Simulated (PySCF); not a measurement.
**GeH3O (SMILES [O][GeH3]): UHSE03-D3(BJ)/aug-cc-pVDZ (density fitting)**

What is the vertical ionisation energy of GeH3O at UHSE03-D3(BJ)/aug-cc-pVDZ (density fitting)? The job is set up through a Python script.

Program for the calculation: PySCF 2.14.0.

3 further runs of the same task are left out: 3 that didn't finish.

### Step 1. The system as given

GeH3O: 5 atoms, total charge 0, spin state doublet. As SMILES, `[O][GeH3]`. Geometry: relaxed at PBE0-D4/def2-TZVP.

Bond lengths: O1–Ge2 1.795 Å, Ge2–H3 1.536 Å, Ge2–H4 1.536 Å, Ge2–H5 1.537 Å. Angles: O1–Ge2–H3 109.7°, O1–Ge2–H4 109.7°, O1–Ge2–H5 102.4°, H3–Ge2–H4 111.5°, H3–Ge2–H5 111.6°, H4–Ge2–H5 111.6°.

### Step 2. Energy and one-electron properties at UHSE03-D3(BJ)/aug-cc-pVDZ (density fitting)

job.py

```python
# [O][GeH3]
from pyscf import gto, dft

mol = gto.Mole()
mol.atom = '''
O     -2.728576     0.791039     1.468884
Ge     0.136627    -0.106392    -0.107525
H     -0.306514    -0.172343    -2.975752
H      1.035570    -2.679821     0.891006
H      1.957189     2.028432     0.645152
'''
mol.max_memory = 1860
mol.charge = 0
mol.verbose = 3
mol.basis = 'aug-cc-pvdz'
mol.spin = 1
mol.unit = 'bohr'
mol.build()

mf = dft.UKS(mol)
mf.xc = 'hse03'
mf = mf.density_fit()
mf.max_cycle = 100
mf.disp = 'd3bj'
mf.kernel()
if not mf.converged:
    mf = mf.newton().run(mf.mo_coeff, mf.mo_occ)

e_tot = mf.e_tot
print('E = %.10f Eh' % e_tot)
dip = mf.dip_moment()
pop, q = mf.mulliken_pop()
quad = mf.quad_moment()
```

Run with:

```bash
$ OMP_NUM_THREADS=1 python job.py
```

Output:

```text
WARN: HOMO -0.345293405746389 >= LUMO -0.34529340574639

converged SCF energy = -2153.93730684737  <S^2> = 0.75424646  2S+1 = 2.004242
E = -2153.9373068474 Eh
Dipole moment(X, Y, Z, Debye):  1.78258, -0.54778, -0.97283
 ** Mulliken pop       alpha | beta **
pop of  0 O 1s        1.00394 | 1.00347
pop of  0 O 2s        0.44863 | 0.42898
pop of  0 O 3s        0.52189 | 0.52679
pop of  0 O 4s        0.08305 | 0.09270
pop of  0 O 2px       0.51270 | 0.35628
pop of  0 O 2py       0.58125 | 0.19767
pop of  0 O 2pz       0.54909 | 0.46109
pop of  0 O 3px       0.31471 | 0.23033
pop of  0 O 3py       0.35244 | 0.13738
pop of  0 O 3pz       0.34811 | 0.30853
pop of  0 O 4px       0.01681 | 0.01254
pop of  0 O 4py       0.01886 | 0.00979
pop of  0 O 4pz       0.02424 | 0.02639
pop of  0 O 3dxy      0.00053 | 0.00047
pop of  0 O 3dyz      0.00024 | 0.00011
pop of  0 O 3dz^2     0.00031 | 0.00025
pop of  0 O 3dxz      0.00068 | 0.00072
pop of  0 O 3dx2-y2    0.00053 | 0.00047
pop of  0 O 4dxy      0.00160 | 0.00145
pop of  0 O 4dyz      0.00078 | 0.00050
pop of  0 O 4dz^2     0.00098 | 0.00095
pop of  0 O 4dxz      0.00196 | 0.00183
pop of  0 O 4dx2-y2    0.00144 | 0.00110
pop of  1 Ge 1s        1.00001 | 1.00001
pop of  1 Ge 2s        1.00016 | 1.00016
pop of  1 Ge 3s        1.01279 | 1.01282
pop of  1 Ge 4s        0.44776 | 0.45621
[... 47 lines of this table left out ...]
pop of  3 H 3px       0.00276 | 0.00337
pop of  3 H 3py       0.00004 | 0.00024
pop of  3 H 3pz      -0.00106 | -0.00102
pop of  4 H 1s        0.37180 | 0.33037
pop of  4 H 2s        0.09580 | 0.07225
pop of  4 H 3s        0.00203 | 0.00188
pop of  4 H 2px       0.00198 | 0.00222
pop of  4 H 2py       0.00287 | 0.00276
pop of  4 H 2pz       0.00091 | 0.00085
pop of  4 H 3px       0.00636 | 0.00499
pop of  4 H 3py      -0.00314 | -0.00369
pop of  4 H 3pz       0.00001 | -0.00027
In total            22.00000 | 21.00000
 ** Mulliken atomic charges   ( Nelec_alpha | Nelec_beta ) **
charge of  0O =     -0.58458  (     4.78478      3.79980 )
charge of  1Ge =      0.24647  (    15.84215     15.91138 )
charge of  2H =      0.11406  (     0.44712      0.43882 )
charge of  3H =      0.11405  (     0.44732      0.43864 )
charge of  4H =      0.11001  (     0.47863      0.41136 )
Traceless quadrupole moment (Debye*A):
```

It took 14 s on 1 thread of Arm Neoverse V2, shared host; peak memory 0.37 GiB.

Atomic charges (e):

| atom | Mulliken |
| --- | --- |
| O1 | -0.585 |
| Ge2 | +0.246 |
| H3 | +0.114 |
| H4 | +0.114 |
| H5 | +0.110 |

### Step 3. The singlet cation, same level

run.py

```python
import numpy
from pyscf import gto, scf, dft, lo

mol = gto.Mole()
mol.atom = '''
O     -2.728576     0.791039     1.468884
Ge     0.136627    -0.106392    -0.107525
H     -0.306514    -0.172343    -2.975752
H      1.035570    -2.679821     0.891006
H      1.957189     2.028432     0.645152
'''
mol.spin = 0
mol.unit = 'bohr'
mol.max_memory = 1860
mol.basis = 'aug-cc-pvdz'
mol.charge = 1
mol.verbose = 3
mol.build()

myscf = dft.RKS(mol, xc='hse03')
myscf = myscf.density_fit()
myscf.disp = 'd3bj'
myscf.max_cycle = 100
myscf.kernel()
if not myscf.converged:
    myscf = myscf.newton().run(myscf.mo_coeff, myscf.mo_occ)

energy = myscf.e_tot
print(f'total energy: {energy:.8f} hartree')
dip = myscf.dip_moment()
pop, q = myscf.mulliken_pop()
quad = myscf.quad_moment()
occ = myscf.mo_coeff[:, myscf.mo_occ > 0]
iaos = lo.vec_lowdin(lo.iao.iao(mol, occ), myscf.get_ovlp())
c = iaos.T @ myscf.get_ovlp() @ occ
pop_iao, q_iao = scf.hf.mulliken_pop(lo.iao.reference_mol(mol), (c * myscf.mo_occ[myscf.mo_occ > 0]) @ c.T, numpy.eye(c.shape[0]), verbose=0)
print('IAO charges', numpy.round(q_iao, 4))
```

Run with:

```bash
$ OMP_NUM_THREADS=1 python run.py
```

Output:

```text
converged SCF energy = -2153.46052587076
total energy: -2153.46052587 hartree

WARN: System has nonzero charge 1; the dipole moment is origin-dependent.
Location of origin: [0. 0. 0.]

Dipole moment(X, Y, Z, Debye):  1.10532,  0.25709, -0.19287
 ** Mulliken pop  **
pop of  0 O 1s            2.00735
pop of  0 O 2s            0.92236
pop of  0 O 3s            1.04040
pop of  0 O 4s            0.12687
pop of  0 O 2px           0.89906
pop of  0 O 2py           0.60623
pop of  0 O 2pz           1.04676
pop of  0 O 3px           0.52125
pop of  0 O 3py           0.38506
pop of  0 O 3pz           0.61054
pop of  0 O 4px           0.01842
pop of  0 O 4py           0.01168
pop of  0 O 4pz           0.02056
pop of  0 O 3dxy          0.00099
pop of  0 O 3dyz          0.00034
pop of  0 O 3dz^2         0.00063
pop of  0 O 3dxz          0.00146
pop of  0 O 3dx2-y2       0.00110
pop of  0 O 4dxy          0.00569
pop of  0 O 4dyz          0.00231
pop of  0 O 4dz^2         0.00311
pop of  0 O 4dxz          0.00475
pop of  0 O 4dx2-y2       0.00478
pop of  1 Ge 1s           2.00001
pop of  1 Ge 2s           2.00033
pop of  1 Ge 3s           2.02564
pop of  1 Ge 4s           0.96248
pop of  1 Ge 5s           0.34363
pop of  1 Ge 6s          -0.06036
pop of  1 Ge 2px          1.99995
pop of  1 Ge 2py          1.99996
pop of  1 Ge 2pz          1.99996
pop of  1 Ge 3px          2.00294
pop of  1 Ge 3py          2.00301
pop of  1 Ge 3pz          2.00281
pop of  1 Ge 4px          0.38898
pop of  1 Ge 4py          0.52356
pop of  1 Ge 4pz          0.55364
pop of  1 Ge 5px          0.08106
pop of  1 Ge 5py          0.23898
pop of  1 Ge 5pz          0.23278
pop of  1 Ge 6px         -0.00145
pop of  1 Ge 6py          0.00433
pop of  1 Ge 6pz          0.00422
pop of  1 Ge 3dxy         1.97905
pop of  1 Ge 3dyz         1.98127
pop of  1 Ge 3dz^2        1.98091
pop of  1 Ge 3dxz         1.98260
pop of  1 Ge 3dx2-y2      1.98093
pop of  1 Ge 4dxy         0.04128
pop of  1 Ge 4dyz         0.03703
pop of  1 Ge 4dz^2        0.06567
pop of  1 Ge 4dxz         0.04111
pop of  1 Ge 4dx2-y2      0.03492
pop of  1 Ge 5dxy         0.00248
pop of  1 Ge 5dyz         0.00854
pop of  1 Ge 5dz^2        0.01059
pop of  1 Ge 5dxz        -0.00053
pop of  1 Ge 5dx2-y2      0.00240
pop of  2 H 1s            0.66005
pop of  2 H 2s            0.11728
pop of  2 H 3s            0.00010
pop of  2 H 2px           0.00108
pop of  2 H 2py           0.00103
pop of  2 H 2pz           0.01113
pop of  2 H 3px          -0.00192
pop of  2 H 3py           0.00447
pop of  2 H 3pz           0.00035
pop of  3 H 1s            0.65995
pop of  3 H 2s            0.11731
pop of  3 H 3s            0.00010
pop of  3 H 2px           0.00180
pop of  3 H 2py           0.00928
pop of  3 H 2pz           0.00216
pop of  3 H 3px           0.00552
pop of  3 H 3py          -0.00081
pop of  3 H 3pz          -0.00181
pop of  4 H 1s            0.59070
pop of  4 H 2s            0.10561
pop of  4 H 3s           -0.00077
pop of  4 H 2px           0.00551
pop of  4 H 2py           0.00717
pop of  4 H 2pz           0.00221
pop of  4 H 3px           0.01107
pop of  4 H 3py          -0.00695
pop of  4 H 3pz           0.00198
 ** Mulliken atomic charges  **
charge of    0O =     -0.24169
charge of    1Ge =      0.54529
charge of    2H =      0.20643
charge of    3H =      0.20650
charge of    4H =      0.28347
Traceless quadrupole moment (Debye*A):

IAO charges [-0.0976  0.8289  0.0453  0.0455  0.1779]
```

It took 8.1 s on 1 thread of Arm Neoverse V2, shared host; peak memory 0.34 GiB.

Atomic charges (e):

| atom | Mulliken | IAO |
| --- | --- | --- |
| O1 | -0.242 | -0.098 |
| Ge2 | +0.545 | +0.829 |
| H3 | +0.206 | +0.045 |
| H4 | +0.206 | +0.045 |
| H5 | +0.283 | +0.178 |

### Step 4. Summary of results

At UHSE03-D3(BJ)/aug-cc-pVDZ (density fitting):

| quantity | value |
| --- | --- |
| doublet GeH3O: total energy | -2153.93731 Eh |
| doublet GeH3O: dipole moment | 2.10 D |
| doublet GeH3O: HOMO energy (highest over α and β) | -8.24 eV |
| doublet GeH3O: LUMO energy (lowest over α and β) | -4.78 eV |
| doublet GeH3O: dispersion energy | -6.14 kJ/mol |
| doublet GeH3O: ⟨S²⟩ | 0.754 |
| singlet cation: total energy | -2153.46053 Eh |
| singlet cation: HOMO energy | -16.14 eV |
| singlet cation: LUMO energy | -15.32 eV |
| singlet cation: HOMO–LUMO gap | 0.81 eV |
| singlet cation: dispersion energy | -6.14 kJ/mol |
| vertical ionisation energy (to the singlet cation) | 12.974 eV |

**Reading.** Removing an electron at fixed nuclei costs 12.97 eV (299 kcal/mol). Only the singlet of the ionised species was computed; a triplet could lie lower.
